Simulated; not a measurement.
**ZrTi2O6: a closer look at a trial structure**

The task, for ZrTi2O6: see whether it has a gap, which orbitals make up the states near it and how charge is shared, tighten the relaxation and test it by its phonons.

Computed with an electronic-structure code (DFT PBE, scalar-relativistic, plane waves, PAW, unless a step's input says otherwise).

1 further run of the same task is left out (set aside as unsound or not needed).

### 1 The system as given

It takes space group P-3m1 (No. 164, trigonal). The conventional cell has a = 3.520 Å, b = 3.520 Å, c = 8.395 Å, α = 90.00°, β = 90.00°, γ = 120.00°. Around Zr (site symmetry -3m) lie 8 O at 2.18 to 2.25 Å. Ti (site symmetry 3m) has 8 O at 1.98 to 2.13 Å as nearest neighbours. Around O (site symmetry 3m) lie 3 Ti at 2.13 Å and 1 Zr at 2.25 Å. Around O (site symmetry 3m) lie 1 Ti at 2.11 Å and 3 Zr at 2.18 Å. O (site symmetry 3m) is surrounded by 4 Ti at 1.98 to 2.13 Å.

Coordinates:

```cif
data_structure
_symmetry_space_group_name_H-M 'P 1'
_symmetry_Int_Tables_number 1
_cell_length_a 3.5199
_cell_length_b 3.5199
_cell_length_c 8.3947
_cell_angle_alpha 90.000
_cell_angle_beta 90.000
_cell_angle_gamma 120.000
_cell_volume 90.07
loop_
_atom_site_label
_atom_site_type_symbol
_atom_site_fract_x
_atom_site_fract_y
_atom_site_fract_z
_atom_site_occupancy
Zr1 Zr 0.00000 0.00000 0.50000 1
Ti1 Ti 0.66667 0.33333 0.84427 1
Ti2 Ti 0.33333 0.66667 0.15573 1
O1 O 0.00000 0.00000 0.76752 1
O2 O 0.33333 0.66667 0.40693 1
O3 O 0.66667 0.33333 0.07961 1
O4 O 0.66667 0.33333 0.59307 1
O5 O 0.00000 0.00000 0.23248 1
O6 O 0.33333 0.66667 0.92039 1
```

The cell was relaxed beforehand at this level, from a generated guess; it needn't be the stable form of this composition. At a tolerance of 0.02 Å it has space group P-3m1 (No. 164); it has 10.01 Å³/atom, an uncorrected energy of -2.93 eV/atom over the elements.

### 2 Electronic structure at the relaxed geometry

File input.yaml:

```yaml
crystal:
  lattice:
    - [3.5198985387, 0.0, 0.0]
    - [-1.7599492694, 3.0483215533, 0.0]
    - [0.0, 0.0, 8.3947123097]
  atoms:
    - { symbol: Zr, position: [0.0, 0.0, 0.5] }
    - { symbol: Ti, position: [0.6666666667, 0.3333333333, 0.8442699998] }
    - { symbol: Ti, position: [0.3333333333, 0.6666666667, 0.1557300002] }
    - { symbol: O, position: [0.0, 0.0, 0.767518524] }
    - { symbol: O, position: [0.3333333333, 0.6666666667, 0.4069323261] }
    - { symbol: O, position: [0.6666666667, 0.3333333333, 0.0796070339] }
    - { symbol: O, position: [0.6666666667, 0.3333333333, 0.5930676739] }
    - { symbol: O, position: [0.0, 0.0, 0.232481476] }
    - { symbol: O, position: [0.3333333333, 0.6666666667, 0.9203929661] }
basis:
  ecutwfc: 420
kpoints:
  mp_grid: { grid: [12, 12, 4] }
  band_path:
    path:
      - [[0.0, 0.0, 0.0], [0.5, 0.0, 0.0], [0.33333333, 0.33333333, 0.0], [0.0, 0.0, 0.0], [0.0, 0.0, 0.5], [0.5, 0.0, 0.5], [0.33333333, 0.33333333, 0.5], [0.0, 0.0, 0.5]]
      - [[0.5, 0.0, 0.5], [0.5, 0.0, 0.0]]
      - [[0.33333333, 0.33333333, 0.5], [0.33333333, 0.33333333, 0.0]]
    npoints: 14
hamiltonian:
  xc: pbe
scf:
  occupations: { method: gaussian, width: 0.02 }
  n_extra_bands: 22
output:
  forces: true
  stress: true
  eigenvalues: true
  populations: true
  dos: { projected: true, de: 0.02, nscf_kmesh: { grid: [18, 18, 6] } }
  bader: true
  write_density: true
  write_potential: true
  elf: true
  volumetric_format: npy
```

Started as:

```
$ dft run input.yaml --threads 1 --pin off --max-ram 2560MiB --backend cpu --events-out ev --progress --plain --runs-dir out
```

The program printed:

```text
Warning: RAYON_NUM_THREADS=1 ignored (pool sized by the plan → 1); use --threads N
scf.n_extra_bands = 22 over 36 filled bands (N_el = 72.0): the run solves 58 bands
Engine: dft, x86_64-unknown-linux-gnu
Pseudopotentials: kind: paw
Pseudopotential: Zr, paw, valence charge 12, recommended cutoff 420 eV (normal), Zr.paw
Pseudopotential: Ti, paw, valence charge 12, recommended cutoff 420 eV (normal), Ti.paw
Pseudopotential: O, paw, valence charge 6, recommended cutoff 420 eV (normal), O.paw
Functional definition: PBE
  parameter kappa = 0.804
  parameter beta = 0.06672455060314922
  exchange = pbe_x(kappa = kappa, mu = beta*pi^2/3)
  correlation = pbe_c(beta = beta)
Crystal: 9 atoms, lattice volume = 90.073 Å³
Basis set: ecut = 420 eV, 1739 PW (Γ), exchange–correlation on 48×48×120 points (8 copies of the dense FFT grid, shifted against one another)
Bands: 58, of which v1, the nominal top of the filled ones, is band 36 counted from 1 (35 counted from 0)
Symmetry: 12 space group operations
Space group: P-3m1 (ITA 164), of the structure as read, at distance tolerance 4.5e-5 Å
k-points: 69 of 576
Non-local potential: Zr, projectors of the file, l = 0: 3, l = 1: 2, l = 2: 2, l = 3: 2
Non-local potential: Ti, projectors of the file, l = 0: 3, l = 1: 2, l = 2: 3, l = 3: 1
Non-local potential: O, projectors of the file, l = 0: 2, l = 1: 2, l = 2: 1
PAW form: soft (Blöchl's): semilocal exchange-correlation on the pseudo side does not see the compensation charge
PAW one-centre angular grid: Zr, 590 points (default); XC on 64 Gauss nodes
PAW one-centre angular grid: Ti, 590 points (default); XC on 64 Gauss nodes
PAW one-centre angular grid: O, 110 points (default); XC on 64 Gauss nodes
Initial density: superposition of atomic densities (neutral atoms: chi_scale 0, normalization atom), corrected by the library's trained network
Initial wavefunctions: pseudopotential atomic-orbital guess
Functional: x = pbe(κ = 0.804, μ = 0.2195149727645171), c = pbe(β = 0.06672455060314922)
SCF iter   1: F=—  HF=-12599.333431 eV  |F-HF|=—  |Δ(HF+E_count)|=         —  Δρ=2.87e-3  dr2=6.47e-3  ethr=1.77e-3  ⟨swp⟩=5.1  Hψ=15063  notcnv=0  defer=451
preconditioner: auto → Resta (q_TF=auto, 2.628 Å⁻¹)  ε∞=4.3  [insulator: Δε(μ)=1.579 eV  Ē_g=15.805 eV  σ=0.020 eV  W_gap=1.00  n_scr=36 (ndim 8)  ℏωp=28.8 eV  f_vac=0.025  D(μ)=0.00/eV (n_scr^D=0)  ε∞_Penn≈4.3]
SCF iter   2: F=—  HF=-12599.334249 eV  |F-HF|=—  |Δ(HF+E_count)|=   8.18e-4  Δρ=1.64e-3  dr2=1.48e-3  ethr=8.99e-6  ⟨swp⟩=2.5  Hψ=7110  notcnv=0  defer=1228
SCF iter   3: F=—  HF=-12599.334758 eV  |F-HF|=—  |Δ(HF+E_count)|=   5.09e-4  Δρ=8.32e-4  dr2=5.23e-4  ethr=2.05e-6  ⟨swp⟩=2.0  Hψ=4296  notcnv=0  defer=1228
SCF iter   4: F=—  HF=-12599.334977 eV  |F-HF|=—  |Δ(HF+E_count)|=   2.19e-4  Δρ=4.66e-4  dr2=2.03e-4  ethr=7.26e-7  ⟨swp⟩=2.0  Hψ=4015  notcnv=0  defer=1228
SCF iter   5: F=—  HF=-12599.334968 eV  |F-HF|=—  |Δ(HF+E_count)|=   9.09e-6  Δρ=1.08e-4  dr2=7.96e-6  ethr=2.82e-7  ⟨swp⟩=2.0  Hψ=3952  notcnv=0  defer=1228
SCF iter   6: F=—  HF=-12599.335188 eV  |F-HF|=—  |Δ(HF+E_count)|=   2.20e-4  Δρ=5.76e-5  dr2=3.14e-6  ethr=1.11e-8  ⟨swp⟩=2.0  Hψ=5041  notcnv=0  defer=1228
SCF iter   7: F=—  HF=-12599.335188 eV  |F-HF|=—  |Δ(HF+E_count)|=   4.07e-7  Δρ=2.20e-5  dr2=4.37e-7  ethr=4.36e-9  ⟨swp⟩=2.0  Hψ=4088  notcnv=0  defer=1228
SCF iter   8: F=-12599.335189 eV  HF=-12599.335189 eV  |F-HF|=4.04e-8  |Δ(HF+E_count)|=   2.44e-7  Δρ=5.82e-6  dr2=3.27e-8  ethr=1.39e-10  ⟨swp⟩=14.0  Hψ=26638  notcnv=0
SCF 1 converged in 8 iterations: F = -12599.335189 eV  dr2 = 3.27e-8
NSCF: frozen V_eff on 129 k-points
NSCF: frozen V_eff on 202 k-points
SCF converged after 8 iterations
Free energy (F): -12599.335189 eV
Harris-Foulkes:  -12599.335189 eV  (|F-HF|=4.04e-8)
Internal energy: -12599.335189 eV  (E = F + TS)
E sigma→0 (E₀):  -12599.335189 eV
Fermi energy:    12.586457 eV
--- Per-component energies (eV) ---
  E_band       = -363.024541
  E_kinetic    = 1932.550930
  E_local      = -3868.798077  (includes V_loc(G=0)·N_el)
  E_nonlocal   = 368.603975
  E_hartree    = 1418.164387
  E_xc         = -805.223850
  E_vxc        = -1007.735564  (∫ρ·V_xc dr)
  E_paw        = -5989.586182  (= ΣΔE_a)
  E_vpaw       = -623.986741  (= ΣTr[D̂ρ^β])
  E_aug_tail   = 0.014761  (compensation charges beyond the density's cutoff)
  E_ewald      = -5655.061134
  E_smearing   = -0.000000  (= −TS)
  E_closure    = 0.000000  (closes the sum)
  Σ components = -12599.335189   (vs F -12599.335189, Δ=0.00e0)
--- Forces (eV/Å), atoms counted from 1 ---
  atom   1  Zr     0.00000000    -0.00000000     0.00000000
  atom   2  Ti    -0.00000000    -0.00000000     0.00008792
  atom   3  Ti     0.00000000     0.00000000    -0.00008792
  atom   4  O     -0.00000000    -0.00000000     0.00332866
  atom   5  O      0.00000000    -0.00000000     0.00707055
  atom   6  O     -0.00000000    -0.00000000     0.00011486
  atom   7  O     -0.00000000     0.00000000    -0.00707055
  atom   8  O      0.00000000     0.00000000    -0.00332866
  atom   9  O      0.00000000     0.00000000    -0.00011486
  max |Σ_I F_I| component: 2.31e-18 eV/Å
--- Stress (GPa, compression-positive) ---
       -0.029552       0.000000       0.000000
        0.000000      -0.029552      -0.000000
        0.000000      -0.000000      -0.033067
  P = ⅓ Tr σ = -0.0307 GPa (-0.307 kbar)
--- Band table (eV; the first three rows and the last of 69) ---
  k-point 0: bands = ["-45.7095", "-45.6937", "-36.6902", "-22.0298", "-21.8845", "-21.8181", "-21.8181", "-21.7953", "-21.7953", "-14.8697", "-14.5706", "-14.5706", "-7.2442", "-6.3401", "-6.0925", "-4.9565", "-4.6447", "-3.9143", "6.1632", "6.1632", "6.2533", "6.8070", "6.8070", "7.1809", "7.1809", "8.0365", "8.2594", "9.1845", "9.4817", "9.6688", "9.6688", "9.9162", "9.9162", "11.0197", "11.1129", "11.1129", "13.3713", "13.3713", "13.8370", "13.8370", "15.1706", "15.1706", "15.4706", "16.0969", "16.5965", "16.5965", "16.9767", "16.9767", "18.7516", "19.1786", "20.2658", "20.2658", "21.0495", "22.0891", "25.0784", "25.4053", "25.6898", "25.6898"]
  k-point 1: bands = ["-45.7095", "-45.6937", "-36.6902", "-22.0303", "-21.8840", "-21.8181", "-21.8181", "-21.7953", "-21.7953", "-14.8701", "-14.5706", "-14.5706", "-7.1606", "-6.5592", "-5.9791", "-4.9860", "-4.5179", "-3.9918", "6.2227", "6.2227", "6.4281", "6.6677", "6.6677", "7.2522", "7.2522", "7.5607", "8.5521", "8.9733", "9.6180", "9.6180", "9.8306", "10.0966", "10.0966", "10.8292", "10.9446", "10.9446", "13.4794", "13.4794", "13.7871", "13.7871", "15.1414", "15.1414", "15.4017", "16.3473", "16.6585", "16.6585", "16.9395", "16.9395", "18.7655", "19.3162", "20.2527", "20.2527", "20.7754", "21.8815", "25.1025", "25.6326", "25.9130", "25.9130"]
  k-point 2: bands = ["-45.7095", "-45.6937", "-36.6902", "-22.0308", "-21.8835", "-21.8181", "-21.8181", "-21.7953", "-21.7953", "-14.8704", "-14.5706", "-14.5706", "-7.0018", "-6.7980", "-5.9223", "-5.0005", "-4.3546", "-4.1199", "6.3329", "6.3329", "6.5001", "6.5001", "6.7843", "7.0667", "7.3011", "7.3011", "8.6911", "8.8480", "9.5935", "9.5935", "10.3219", "10.3372", "10.3372", "10.4046", "10.6948", "10.6948", "13.6182", "13.6182", "13.7053", "13.7053", "15.1084", "15.1084", "15.3645", "16.5892", "16.7538", "16.7538", "16.8692", "16.8692", "18.6506", "19.8168", "20.2277", "20.2398", "20.2398", "21.7089", "25.1469", "25.8200", "26.3706", "26.3706"]
  k-point 68: bands = ["-45.6913", "-45.6913", "-36.6431", "-21.9740", "-21.9740", "-21.9157", "-21.8771", "-21.8598", "-21.8598", "-15.0226", "-15.0226", "-14.7188", "-5.6108", "-5.6108", "-5.3171", "-5.3171", "-5.2465", "-4.9962", "6.2258", "6.4549", "6.4549", "6.7512", "6.7512", "7.1108", "8.1408", "8.1408", "8.5860", "8.9761", "8.9761", "9.3049", "10.2440", "10.2440", "10.5561", "10.6166", "11.1222", "11.1222", "13.9127", "13.9238", "13.9238", "13.9591", "15.0102", "15.1398", "15.1398", "15.4899", "15.5944", "15.5944", "16.6392", "16.6392", "18.4101", "18.4101", "18.4312", "23.0166", "23.0166", "23.3641", "26.4628", "26.4628", "26.9461", "28.1920"]
--- Löwdin populations: 9 sites ---
  site symbol       q [e]
     0     Zr     10.5434
     1     Ti     10.5936
     2     Ti     10.5936
     3      O      6.6795
     4      O      6.6816
     5      O      6.6384
     6      O      6.6816
     7      O      6.6795
     8      O      6.6384
  spilling = 0.003755 (of n_electrons = 72.000000)
--- Bader charges: 9 sites ---
  site symbol  charge [e]  shift [e]
     0     Zr      2.6211     0.0005
     1     Ti      2.2695     0.0008
     2     Ti      2.2695     0.0008
     3      O     -1.1721     0.0001
     4      O     -1.2851     0.0001
     5      O     -1.1228     0.0007
     6      O     -1.2851     0.0001
     7      O     -1.1721     0.0001
     8      O     -1.1228     0.0007
  estimated error of the sums over rays = 5.2e-4 e
```

Run time: 4.9 min. Hardware: 1 thread of Intel Xeon at 2.50GHz (Skylake/Cascade Lake), shared host; peak memory 0.83 GiB.

Site by site:

```csv
atom,Löwdin electrons,Bader charge (e),Bader volume (Å³)
Zr1,10.54,+2.62,9.8
Ti2,10.59,+2.27,7.2
Ti3,10.59,+2.27,7.2
O4,6.68,-1.17,11.1
O5,6.68,-1.29,11.3
O6,6.64,-1.12,10.5
O7,6.68,-1.29,11.3
O8,6.68,-1.17,11.1
O9,6.64,-1.12,10.5
```

The Löwdin counts miss 0.27 of the 72 electrons, which the atomic orbitals do not span, so they are no charges.

From bands.tsv, the levels nearest the gap at the path's corners, in eV from the valence-band top:

```
point  band 33  band 34  band 35  band 36  band 37  band 38  band 39  band 40
    Γ    -1.88    -0.78    -0.69    -0.69     1.57     1.57     2.04     2.04
    M    -1.64    -1.61    -1.55     0.00     1.75     2.02     2.13     2.18
    K    -1.46    -0.82    -0.63    -0.63     1.97     2.11     2.11     2.26
    Γ    -1.88    -0.78    -0.69    -0.69     1.57     1.57     2.04     2.04
    A    -1.46    -1.40    -1.11    -1.11     1.82     1.82     1.90     1.90
    L    -1.66    -1.64    -0.77    -0.53     1.73     2.00     2.05     2.23
    H    -1.24    -1.19    -0.68    -0.68     2.11     2.12     2.12     2.16
    A    -1.46    -1.40    -1.11    -1.11     1.82     1.82     1.90     1.90
    L    -1.66    -1.64    -0.77    -0.53     1.73     2.00     2.05     2.23
    M    -1.64    -1.61    -1.55     0.00     1.75     2.02     2.13     2.18
    H    -1.24    -1.19    -0.68    -0.68     2.11     2.12     2.12     2.16
    K    -1.46    -0.82    -0.63    -0.63     1.97     2.11     2.11     2.26
```

Highest filled and lowest empty level along the path:

```
distance (1/Å)  highest filled (eV)  lowest empty (eV)
          0.00                -0.69               1.57
          0.29                -0.85               1.65
          0.59                -0.97               1.76
          0.88                -0.22               1.76
          1.12                -0.01               1.76
          1.29                -0.08               1.82
          1.46                -0.29               1.90
          1.63                -0.63               1.97
          1.97                -0.70               1.77
          2.31                -0.70               1.69
          2.65                -0.70               1.60
          2.87                -0.70               1.58
          2.98                -0.82               1.65
          3.08                -0.99               1.75
          3.19                -1.11               1.82
          3.48                -0.67               1.74
          3.78                -0.79               1.82
          4.07                -0.32               1.76
          4.31                -0.52               1.74
          4.48                -0.47               1.83
          4.65                -0.47               1.97
          4.82                -0.68               2.11
          5.16                -0.20               1.82
          5.50                -0.86               1.76
          5.84                -0.76               1.76
          6.03                -0.51               1.73
          6.14                -0.28               1.73
          6.25                -0.09               1.74
          6.35                 0.00               1.75
          6.43                -0.68               2.10
          6.54                -0.66               2.04
          6.65                -0.64               1.99
          6.75                -0.63               1.97
```

Counts of states by energy window (eV from the valence-band top), total and by projection:

```
from  to  total  Zr 4d  Ti 3d  O 2p
  -6  -5   5.77   0.57   0.84  4.14
  -5  -4   7.41   0.47   0.94  5.68
  -4  -3   5.10   0.20   0.48  4.11
  -3  -2   5.65   0.20   0.47  4.75
  -2  -1   8.43   0.22   0.93  7.05
  -1   0   3.08   0.04   0.17  2.81
   0   1   0.00   0.00   0.00  0.00
   1   2   3.13   0.04   2.92  0.14
   2   3   5.25   0.07   4.44  0.60
   3   4   7.42   2.43   3.42  1.09
   4   5   7.99   1.12   4.31  2.17
   5   6   0.20   0.01   0.12  0.07
   6   7   3.36   2.20   0.08  0.66
```

Below -6 eV lie 37 or so more states.

Density in a lattice plane of the grid's cell (edges 3.52 and 8.39 Å, at 0.000 of the third edge), which holds Zr and O.

Ten even steps from ' ' (0.02 e/Å³) to '@' (7.06 e/Å³):
```
                    
                    
....              ..
%%++..          ..++
@@**..          ..**
--::              ::
                    
....              ..
++==..          ..==
--++--          --++
++==..          ..==
....              ..
                    
--::              ::
@@**..          ..**
%%++..          ..++
....              ..
                    
                    
                    
```
Columns run along the first of these edges and rows up along the second, over one cell in 10 and 20 even steps from the bottom left corner. Atoms in the plane (fractional): Zr at (0.00, 0.50), O at (0.00, 0.77), O at (0.00, 0.23).

ELF in the same plane.

Values, 12 rows by 6 columns:
```
0.23 0.08 0.15 0.30 0.15 0.08
0.81 0.74 0.07 0.09 0.08 0.74
0.38 0.81 0.19 0.02 0.19 0.81
0.67 0.37 0.08 0.29 0.08 0.37
0.77 0.46 0.16 0.50 0.16 0.46
0.00 0.82 0.07 0.10 0.07 0.82
0.77 0.46 0.16 0.50 0.16 0.46
0.67 0.37 0.08 0.29 0.08 0.37
0.38 0.81 0.19 0.02 0.19 0.81
0.81 0.74 0.08 0.09 0.07 0.74
0.23 0.08 0.15 0.30 0.15 0.08
0.01 0.03 0.08 0.11 0.08 0.03
```
Columns run along the first of these edges and rows up along the second, over one cell in 6 and 12 even steps from the bottom left corner. Atoms in the plane (fractional): Zr at (0.00, 0.50), O at (0.00, 0.77), O at (0.00, 0.23).

Both are smooth fields of the valence electrons: close to the nuclei they are not physical.

Outside the cores ELF peaks at 0.85 in the shell around O, 0.6 Å from O; 0.84 on the O–Ti line, 0.7 Å from O.

### 3 Tight relaxation for the response runs, on the response runs' mesh and smearing

File input.yaml:

```yaml
crystal:
  lattice:
    - [3.5198985387, 0.0, 0.0]
    - [-1.7599492694, 3.0483215533, 0.0]
    - [0.0, 0.0, 8.3947123097]
  atoms:
    - { symbol: Zr, position: [0.0, 0.0, 0.5] }
    - { symbol: Ti, position: [0.6666666667, 0.3333333333, 0.8442699998] }
    - { symbol: Ti, position: [0.3333333333, 0.6666666667, 0.1557300002] }
    - { symbol: O, position: [0.0, 0.0, 0.767518524] }
    - { symbol: O, position: [0.3333333333, 0.6666666667, 0.4069323261] }
    - { symbol: O, position: [0.6666666667, 0.3333333333, 0.0796070339] }
    - { symbol: O, position: [0.6666666667, 0.3333333333, 0.5930676739] }
    - { symbol: O, position: [0.0, 0.0, 0.232481476] }
    - { symbol: O, position: [0.3333333333, 0.6666666667, 0.9203929661] }
basis:
  ecutwfc: 420
kpoints:
  mp_grid: { grid: [12, 12, 4] }
hamiltonian:
  xc: pbe
scf:
  occupations: { method: fixed }
output:
  forces: true
  stress: true
  eigenvalues: true
relax:
  adjacent_minimum: "off"
  f_tol: 0.001
  max_steps: 60
  cell: { stress_tol: 0.01 }
```

Started as:

```
$ dft run input.yaml --threads 1 --pin off --max-ram 2560MiB --backend cpu --events-out ev --progress --plain --runs-dir out
```

The program printed, shortened:

```text
Warning: RAYON_NUM_THREADS=1 ignored (pool sized by the plan → 1); use --threads N
[...]
[... 5 set-up lines as earlier in the session ...]
[...]
Crystal: 9 atoms, lattice volume = 90.073 Å³
Basis set: ecut = 420 eV, 1739 PW (Γ), exchange–correlation on 48×48×120 points (8 copies of the dense FFT grid, shifted against one another)
Bands: 45, of which v1, the nominal top of the filled ones, is band 36 counted from 1 (35 counted from 0)
[... 2 set-up lines as earlier in the session ...]
k-points: 69 of 576
[...]
  cell:  # Å, volume = 90.0630 Å³
    - [3.51992410645868, 2.886777095286146e-11, 1.3882525727081962e-20]
    - [-1.7599620532543403, 3.048343695572024, -1.3882525727214165e-20]
    - [3.310885479490289e-20, -1.9115406228399024e-20, 8.393618274801824]
  atoms:
    - { symbol: Zr, position: [-2.633107345841924e-36, 1.128474576789396e-36, 0.49999999999999994] }
    - { symbol: Ti, position: [0.6666666666666666, 0.3333333333333333, 0.84426390016658] }
    - { symbol: Ti, position: [0.33333333333333326, 0.6666666666666665, 0.1557360998334198] }
    - { symbol: O, position: [-1.4455088371372198e-21, 1.4455088371782229e-21, 0.7675468912170178] }
    - { symbol: O, position: [0.33333333333333326, 0.6666666666666665, 0.40698284541987445] }
    - { symbol: O, position: [0.6666666666666666, 0.3333333333333333, 0.07961973710365537] }
    - { symbol: O, position: [0.6666666666666666, 0.3333333333333333, 0.5930171545801256] }
    - { symbol: O, position: [1.4455088371372446e-21, -1.4455088371782024e-21, 0.23245310878298212] }
    - { symbol: O, position: [0.33333333333333326, 0.6666666666666665, 0.9203802628963447] }
```

Wall time 2.6 min (1 thread of Intel Xeon at 2.50GHz (Skylake/Cascade Lake), shared host); peak memory 0.55 GiB.

Step by step:

| step | E - E(step 1) (eV/cell) | largest force component (eV/Å) | pressure (GPa) | volume (Å³) |
| --- | --- | --- | --- | --- |
| 1 | 0.0000 | 0.0071 | -0.03 | 90.07 |
| 2 | -0.0001 | 0.0021 | 0.00 | 90.06 |
| 3 | -0.0001 | 0.0010 | 0.00 | 90.06 |
| 4 | 0.0000 | 0.0010 | 0.00 | 90.06 |

Step 1 is the start. Step 4 repeats the geometry before it on a plane-wave basis chosen anew for that cell, so its energy need not be comparable with the rows above.

|  | before | after | change |
| --- | --- | --- | --- |
| a (Å) | 3.520 | 3.520 | 0.0 % |
| b (Å) | 3.520 | 3.520 | 0.0 % |
| c (Å) | 8.395 | 8.394 | 0.0 % |
| volume (Å³/atom) | 10.01 | 10.01 | 0.0 % |
| shortest distance (Å) | 1.976 | 1.975 | 0.0 % |
| space group (0.01 Å) | P-3m1 | P-3m1 | same |

Forces and stress were held to the start's 12 operations: a distortion of lower symmetry was not tested.

(Part 1 of 2 ends here.)
